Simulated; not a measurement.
Write a Python script for the Python package of the program (0.2.0) that makes a rigid scan of one bond length of C2H5GeN, SMILES [GeH3][N]1C=C1. Settings (for the species named): PBE, def2-SVP basis, multiplicity 1, D3BJ dispersion.

```xyz
9

Ge   -0.3334    1.2425   -0.7110
N     0.0581   -0.3145    0.1226
C     0.9651   -1.2998    0.4326
C    -0.1822   -1.3466    0.9947
H     0.4166    1.4002   -2.0646
H    -0.0268    2.4926    0.2040
H    -1.8746    1.3061   -1.0241
H     2.0305   -1.6973    0.3386
H    -0.9648   -1.8296    1.6901
```

Script `scan.py`:
```python
# -*- coding: utf-8 -*-
import dft as az
from ase import Atoms
import numpy as np

config = {
    "basis": "def2-SVP",
    "xc": "PBE",
    "dispersion": "d3bj",
}

atoms = Atoms(["Ge", "N", "C", "C", "H", "H", "H", "H", "H"], positions=[
    (-0.3334, 1.2425, -0.711),
    (0.0581, -0.3145, 0.1226),
    (0.9651, -1.2998, 0.4326),
    (-0.1822, -1.3466, 0.9947),
    (0.4166, 1.4002, -2.0646),
    (-0.0268, 2.4926, 0.204),
    (-1.8746, 1.3061, -1.0241),
    (2.0305, -1.6973, 0.3386),
    (-0.9648, -1.8296, 1.6901),
])
geometry = az.Crystal.molecule_from_ase(atoms)

symbols = [site.symbol for site in geometry.cartesian_sites]
start = np.array([site.position_ang for site in geometry.cartesian_sites])
axis = (start[4] - start[0]) / np.linalg.norm(start[4] - start[0])
moving = [4]
lengths, energies = [1.369, 1.431, 1.493, 1.556, 1.618, 1.68, 1.742, 1.835], []
for length in lengths:
    xyz = start.copy()
    xyz[moving] += (length - np.linalg.norm(start[4] - start[0])) * axis
    point = az.Crystal.molecule()
    for symbol, place in zip(symbols, xyz):
        point = point.atom(symbol, place.tolist())
    calc = point.calculation()
    calc = calc.basis(gaussian=config["basis"])
    calc = calc.functional(config["xc"], dispersion=config["dispersion"])
    r = calc.run(threads=1, pin="off").report
    energies.append(r["free_energy_ev"])
    print(f"r = {length:6.3f} A  E = {energies[-1]:.5f} eV  <S^2> = {abs(r['mean_field']['state']['spin_squared']):.3f}")

fit = np.polynomial.Polynomial.fit(lengths, np.array(energies) - min(energies), 4).convert()
roots = [r.real for r in fit.deriv().roots() if abs(r.imag) < 1e-9 and fit.deriv(2)(r.real) > 0]
r_e = min(roots, key=lambda r: abs(r - lengths[int(np.argmin(energies))]))
print(f"minimum of the fit at {r_e:.4f} A, force constant {fit.deriv(2)(r_e):.2f} eV/A^2")
```

Running `python scan.py` prints:
```text
r =  1.369 A  E = -60135.08910 eV  <S^2> = 0.000
r =  1.431 A  E = -60135.30039 eV  <S^2> = 0.000
r =  1.493 A  E = -60135.40971 eV  <S^2> = 0.000
r =  1.556 A  E = -60135.44070 eV  <S^2> = 0.000
r =  1.618 A  E = -60135.41134 eV  <S^2> = 0.000
r =  1.680 A  E = -60135.33748 eV  <S^2> = 0.000
r =  1.742 A  E = -60135.23104 eV  <S^2> = 0.000
r =  1.835 A  E = -60135.03136 eV  <S^2> = 0.000
minimum of the fit at 1.5531 A, force constant 15.67 eV/A^2
```

What to keep in mind:
- Total energies depend on the basis set; only differences at equal settings carry meaning.
- The rest of the molecule is held rigid at a force-field or estimated start geometry, and the basis set is modest; single-reference methods fail as a bond breaks.
- The orbitals are restricted, so S² is zero by construction.
- The whole script took 18 s on 1 thread of Arm Neoverse V2 (shared host), peak memory 0.2 GiB.
